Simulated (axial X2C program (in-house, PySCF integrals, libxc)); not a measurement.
# TeCl: bond curves with and without spin–orbit coupling, part 2 of 2

Computed with an in-house X2C program for linear molecules on PySCF integrals; all-electron X2C, Te dyall-cv3z, Cl dyall-av3z. The steps go on from the part before.

## (9) PBE0, 2c

State followed: Ω = 3/2 (excess of +ω over −ω: ω = 3/2). The scan is laid around 2.337 Å, a first estimate of the minimum, and this SCF restarts from the orbitals of the search.

Output at 2.337 Å:

```text
two-component X2C + atomic mean field  PBE0
basis functions 186  fitting functions 938  grid points 5082
iter        total energy     max residual
   1      -7251.951144875     1.13e+00
   2      -7252.059416131     3.43e-03
   3      -7252.059419703     1.80e-03
   4      -7252.059491246     4.46e-04
   5      -7252.059493237     1.47e-04
   6      -7252.059493469     5.60e-05
   7      -7252.059493517     4.12e-05
   8      -7252.059493530     8.92e-06
   9      -7252.059493531     3.23e-06
converged
one-electron -10349.11290449  Coulomb 3106.47058283  exact exchange -50.58768950  xc functional -154.87734375  nuclear repulsion 200.16801645  atomic mean-field constant -4.12015508
```

Along the bond, energies from the lowest point:

| R (Å) | E (eV) | μ (D) | HOMO (eV) | LUMO (eV) | iterations |
| --- | --- | --- | --- | --- | --- |
| 2.033 | 1.0180 | -0.26 | -6.09 | -3.71 | 23 |
| 2.127 | 0.4073 | -0.69 | -6.29 | -3.89 | 22 |
| 2.197 | 0.1545 | -1.01 | -6.43 | -4.01 | 20 |
| 2.267 | 0.0296 | -1.33 | -6.56 | -4.13 | 20 |
| 2.337 | 0.0000 | -1.64 | -6.68 | -4.24 | 9 |
| 2.419 | 0.0533 | -2.00 | -6.82 | -4.36 | 22 |
| 2.501 | 0.1723 | -2.35 | -6.95 | -4.47 | 21 |
| 2.606 | 0.3866 | -2.80 | -7.10 | -4.60 | 23 |
| 2.734 | 0.6970 | -3.33 | -7.27 | -4.74 | 24 |
| 2.921 | 1.1680 | -4.12 | -7.46 | -4.90 | 27 |

Dipoles are positive if Cl is the positive end.

Outer spinors at the reference distance:

```
   ω  occupied  ε (eV)              atomic character    λ mixture
 1/2       yes  -23.46    82% Cl s, 7% Te s, 6% Te p       100% σ
-1/2       yes  -23.32    83% Cl s, 6% Te s, 6% Te p       100% σ
 1/2       yes  -17.50   68% Te s, 16% Cl p, 9% Cl s       100% σ
-1/2       yes  -16.69   67% Te s, 18% Cl p, 8% Cl s       100% σ
 1/2       yes  -11.02   56% Cl p, 32% Te p, 7% Te s  99% σ, 1% π
-1/2       yes  -10.83   55% Cl p, 31% Te p, 9% Te s  98% σ, 2% π
-1/2       yes  -10.12            80% Cl p, 17% Te p  99% π, 1% σ
 3/2       yes   -9.98            83% Cl p, 14% Te p       100% π
 1/2       yes   -9.92            85% Cl p, 12% Te p       100% π
-3/2       yes   -9.61    89% Cl p, 8% Te p, 2% Te d       100% π
-1/2       yes   -7.41   74% Te p, 19% Cl p, 4% Cl d  99% π, 1% σ
 3/2       yes   -6.91   78% Te p, 15% Cl p, 4% Cl d       100% π
 1/2       yes   -6.68   78% Te p, 14% Cl p, 5% Cl d  98% π, 2% σ
-3/2        no   -4.24    83% Te p, 9% Cl p, 6% Cl d       100% π
 1/2        no   -2.63  52% Te p, 20% Cl p, 12% Te d  98% σ, 2% π
-1/2        no   -2.35  52% Te p, 19% Cl p, 12% Te d  99% σ, 1% π
 1/2        no    0.90  60% Cl s, 14% Te s, 12% Cl p       100% σ
```

PBE0 fields in the half plane through the axis: z from -2.4 to 4.5 Å across, distance from the axis 0.15 to 2.25 Å upwards; Te lies at z = 0 and Cl at z = 2.337 Å; the ELF is damped to zero where the density is low.

log10 density (e/bohr³). Ten even steps from ' ' (-4.74 ) to '@' (1.83 ):
```
  ....::::::::------::::::::::::::::::....      
  ..::::::--------------::::::----::::::::....  
....::::----==========------------------::::..  
..::::----============================----::....
..::----====++++++++++======++++++++====----::..
..::--====++++******++++++++++****++++====--::..
..::--====++**######**++++++********++++==--::::
::::--==++++**%%@@%%**++++++**##@@****++==--::::
```

ELF. Ten even steps from '0' (0.00 ) to '9' (0.90 ):
```
000024565420000000000000
000246788741000122210000
001368999862002455431000
001478999873125788752100
002478876664247999874100
001466423233478999985200
001454378722588215985200
001353568652683891785200
```

Re = 2.328 Å, ωe = 383 cm⁻¹, ωexe = 1.26 cm⁻¹, Be = 0.1129 cm⁻¹, De = 2.77 eV, μ = -1.60 D.

## (10) HF, 2c

The SCF at the reference distance of 2.337 Å:

```text
two-component X2C + atomic mean field  HF
basis functions 186  fitting functions 938  grid points 5082
iter        total energy     max residual
   1      -7248.945218287     3.98e-01
   2      -7248.970609346     7.39e-03
   3      -7248.971589201     1.33e-02
   4      -7248.971782587     3.06e-03
   5      -7248.971825969     1.17e-03
   6      -7248.971843417     1.30e-03
   7      -7248.971851038     4.63e-04
   8      -7248.971857197     3.71e-04
   9      -7248.971860768     5.65e-04
  10      -7248.971862338     2.62e-04
  11      -7248.971862687     4.82e-05
  12      -7248.971862745     3.68e-05
  13      -7248.971862757     1.92e-05
  14      -7248.971862760     3.61e-06
  15      -7248.971862760     3.52e-06
  16      -7248.971862760     1.55e-06
converged
one-electron -10347.56934405  Coulomb 3104.98642906  exact exchange -202.43680915  xc functional 0.00000000  nuclear repulsion 200.16801645  atomic mean-field constant -4.12015508
```

No constants are quoted: the solution changes its character somewhere along the scan, so the fit is set aside.

## (11) B3LYP, 2c

Output at 2.337 Å:

```text
two-component X2C + atomic mean field  B3LYP
basis functions 186  fitting functions 938  grid points 5082
iter        total energy     max residual
   1      -7252.653585432     1.01e-01
   2      -7252.655412469     2.06e-03
   3      -7252.655443879     1.41e-03
   4      -7252.655448063     4.13e-04
   5      -7252.655449237     2.47e-04
   6      -7252.655449611     1.03e-04
   7      -7252.655449668     2.23e-05
   8      -7252.655449673     9.29e-06
converged
one-electron -10349.13420903  Coulomb 3106.48467327  exact exchange -40.46635117  xc functional -165.58742412  nuclear repulsion 200.16801645  atomic mean-field constant -4.12015508
```

Re = 2.360 Å, ωe = 361 cm⁻¹, ωexe = 1.26 cm⁻¹, Be = 0.1099 cm⁻¹, De = 2.65 eV, μ = -1.74 D.

## (12) MP2 and beyond, 2c

Correlated methods: 13 electrons correlated (frozen shells, counted by type: Te 4 s, 3 p, 2 d; Cl 2 s, 1 p), 245 virtual spinors in MP2, 90 natural virtuals in coupled cluster.

Output of the correlated part at 2.337 Å:

```text
correlated 13  virtual 245  natural virtual 90  E(MP2) -0.307467259  MP2 remainder -0.012470757
iter   CCSD correlation   residual
   1     -0.315959496   1.13e-01
   2     -0.324230215   3.95e-02
   3     -0.325355141   1.49e-02
   4     -0.325388566   6.73e-03
   5     -0.325463672   3.27e-03
   6     -0.325475168   1.67e-03
   7     -0.325481975   7.47e-04
   8     -0.325485516   3.60e-04
   9     -0.325482773   1.87e-04
  10     -0.325484142   9.33e-05
  11     -0.325484050   3.56e-05
  12     -0.325484437   1.43e-05
  13     -0.325484451   6.98e-06
(T) -0.013967128  T1 0.0197  D1 0.0470  max T2 0.073
```

MP2: No constants are quoted: the reference changes its character somewhere along the scan, so the fit is set aside.

CCSD: No constants are quoted: the reference changes its character somewhere along the scan, so the fit is set aside.

CCSD(T): No constants are quoted: the reference changes its character somewhere along the scan, so the fit is set aside.

## (13) A higher determinant, 2c

State: Ω = 1/2 (excess of +ω over −ω: ω = 1/2).

Output at the reference distance:

```text
two-component X2C + atomic mean field  PBE0
basis functions 186  fitting functions 938  grid points 5082
iter        total energy     max residual
   1      -7251.932315316     1.13e+00
   2      -7252.040483489     3.42e-03
   3      -7252.040486143     1.81e-03
   4      -7252.040558110     4.86e-04
   5      -7252.040560358     1.53e-04
   6      -7252.040560592     6.48e-05
   7      -7252.040560652     4.06e-05
   8      -7252.040560664     9.30e-06
   9      -7252.040560664     3.14e-06
converged
one-electron -10348.78815803  Coulomb 3106.15485836  exact exchange -50.58496709  xc functional -154.87015528  nuclear repulsion 200.16801645  atomic mean-field constant -4.12015508
```

| R (Å) | E above the lowest PBE0 point (eV) |
| --- | --- |
| 2.033 | 1.491 |
| 2.127 | 0.893 |
| 2.197 | 0.650 |
| 2.267 | 0.535 |
| 2.337 | 0.515 |
| 2.419 | 0.580 |
| 2.501 | 0.712 |
| 2.606 | 0.943 |
| 2.734 | 1.276 |

Re = 2.318 Å, ωe = 391 cm⁻¹, ωexe = 1.2 cm⁻¹, Be = 0.1138 cm⁻¹, μ = -1.35 D. Te = 0.51 eV.

## (14) The 2c curves together

Energy (eV) of the followed determinant, 2c, from each level's lowest point:

| R (Å) | PBE0 | HF (jumps) | MP2 (its reference jumps) | CCSD (its reference jumps) | CCSD(T) (its reference jumps) | B3LYP |
| --- | --- | --- | --- | --- | --- | --- |
| 2.033 | 1.018 | 1.114 | 1.090 | n/a | n/a | 1.168 |
| 2.127 | 0.407 | 0.460 | 0.447 | 0.480 | 0.495 | 0.508 |
| 2.197 | 0.154 | 0.184 | 0.176 | 0.198 | 0.209 | 0.220 |
| 2.267 | 0.030 | 0.042 | 0.038 | 0.049 | 0.055 | 0.062 |
| 2.337 | 0.000 | 0.000 | 0.000 | 0.000 | 0.000 | 0.000 |
| 2.419 | 0.053 | 0.044 | 0.049 | 0.035 | 0.028 | 0.018 |
| 2.501 | 0.172 | 0.156 | 0.175 | 0.143 | 0.128 | 0.103 |
| 2.606 | 0.387 | 0.350 | 0.464 | 0.368 | 0.339 | 0.278 |
| 2.734 | 0.697 | 0.568 | 0.941 | n/a | n/a | 0.546 |
| 2.921 | 1.168 | 0.799 | 1.493 | n/a | n/a | 0.969 |

The whole job took 3.4 min on 1 thread of Arm Neoverse V1, shared host; peak memory 0.84 GiB.

## (15) What came out

What follows sums up all 2 parts.

Lowest determinant that the search found at its distance, spin-free: M_S = 1/2, Λ = 1 (beyond closed shells: π+α, π+β, π-α).

Lowest determinant that the search found at its distance, 2c: Ω = 3/2 (excess of +ω over −ω: ω = 3/2).

```
Hamiltonian  level  Re (Å)  ωe (cm⁻¹)  De (eV)  μ (D)
  spin-free   PBE0   2.317        394     2.76  -1.41
  spin-free  B3LYP   2.347        373     2.70  -1.53
         2c   PBE0   2.328        383     2.77  -1.60
         2c  B3LYP   2.360        361     2.65  -1.74
```

Dipoles are positive if Cl is the positive end. No constants: spin-free HF (the solution changes its character somewhere along the scan, so the fit is set aside); spin-free MP2 (the reference changes its character somewhere along the scan, so the fit is set aside); spin-free CCSD (the reference changes its character somewhere along the scan, so the fit is set aside); spin-free CCSD(T) (the reference changes its character somewhere along the scan, so the fit is set aside); 2c HF (the solution changes its character somewhere along the scan, so the fit is set aside); 2c MP2 (the reference changes its character somewhere along the scan, so the fit is set aside); 2c CCSD (the reference changes its character somewhere along the scan, so the fit is set aside); 2c CCSD(T) (the reference changes its character somewhere along the scan, so the fit is set aside).

Time per point (s) on 1 thread of Arm Neoverse V1, shared host (2c runs); the times are rough: PBE0 1.5, B3LYP 1.5.

**Reading.** At PBE0, going from spin-free to two-component changes Re by +11 mÅ, ωe by -2.9 %, which is small (part of it comes from the scalar share of the two-electron terms). It costs about 1.8 times the time. De moves by +0.02 eV; both De rest on single-determinant atoms, which can miss part of an open shell's spin–orbit lowering.

De refers to Te + Cl, each in the lowest determinant found, which need not be this curve's own limit. Each curve is one determinant whose occupation by symmetry is held fixed; it was picked as the lowest of a PBE0 search that is not exhaustive. Dissociation energies refer to the lowest single-determinant-based atoms at the same level and basis. Density functionals use the spin component along the axis (collinear).
